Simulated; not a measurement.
# Rh2S3: the cost of one run

Program: an electronic-structure code. Level of theory: DFT PBE, scalar-relativistic, plane waves, PAW. These are calculated values, not measurements.

### 1 The structure to begin with

Symmetry: P4/mmm, No. 123, tetragonal system. The conventional cell has a = 4.434 Å, b = 4.434 Å, c = 4.509 Å, α = 90.00°, β = 90.00°, γ = 90.00°. Rh (site symmetry 4/mmm) has 2 S at 2.25 Å in its first shell of neighbours. Rh (site symmetry 4/mmm) has 4 S at 2.22 Å in its first shell of neighbours. S (site symmetry 4/mmm) has 4 S at 2.22 Å and 2 Rh at 2.25 Å in its first shell of neighbours. Around S (site symmetry mmm) lie 2 Rh at 2.22 Å and 2 S at 2.22 Å.

As a file:

```cif
data_structure
_symmetry_space_group_name_H-M 'P4/mmm'
_symmetry_Int_Tables_number 123
_cell_length_a 4.4342
_cell_length_b 4.4342
_cell_length_c 4.5095
_cell_angle_alpha 90.000
_cell_angle_beta 90.000
_cell_angle_gamma 90.000
_cell_volume 88.67
loop_
_atom_site_label
_atom_site_type_symbol
_atom_site_symmetry_multiplicity
_atom_site_Wyckoff_symbol
_atom_site_fract_x
_atom_site_fract_y
_atom_site_fract_z
_atom_site_occupancy
Rh1 Rh 1 a 0.00000 0.00000 0.00000 1
Rh2 Rh 1 d 0.50000 0.50000 0.50000 1
S1 S 1 b 0.00000 0.00000 0.50000 1
S2 S 2 e 0.50000 0.00000 0.50000 1
```

Recipe of the guess: random cell by space group and Wyckoff sites (P4/mmm, No. 123). Its size is a rough estimate.

### 2 Probe: one point on a coarse mesh

input.yaml

```yaml
crystal:
  lattice:
    - [4.43422753, 0.0, 0.0]
    - [0.0, 4.43422753, 0.0]
    - [0.0, 0.0, 4.50947508]
  atoms:
    - { symbol: Rh, position: [0.0, 0.0, 0.0], spin: -1.0 }
    - { symbol: Rh, position: [0.5, 0.5, 0.5], spin: 1.0 }
    - { symbol: S, position: [0.0, 0.0, 0.5] }
    - { symbol: S, position: [0.5, 0.0, 0.5] }
    - { symbol: S, position: [0.0, 0.5, 0.5] }
basis:
  ecutwfc: 420
kpoints:
  mp_grid: { grid: [4, 4, 4] }
hamiltonian:
  xc: pbe
scf:
  occupations: { method: gaussian, width: 0.1 }
  lower_state_search: "off"
output:
  forces: true
  stress: true
  eigenvalues: true
  populations: true
magnetization:
  spin_polarized: true
```

On the command line:

```sh
$ dft run input.yaml --threads 1 --pin off --max-ram 2560MiB --backend cpu --events-out ev --progress --plain --runs-dir out
```

What time and memory should one allow on 1 thread of AMD EPYC 9R45 (Zen 5), shared host?

About 3.7 s, with a peak of 0.44 GiB.
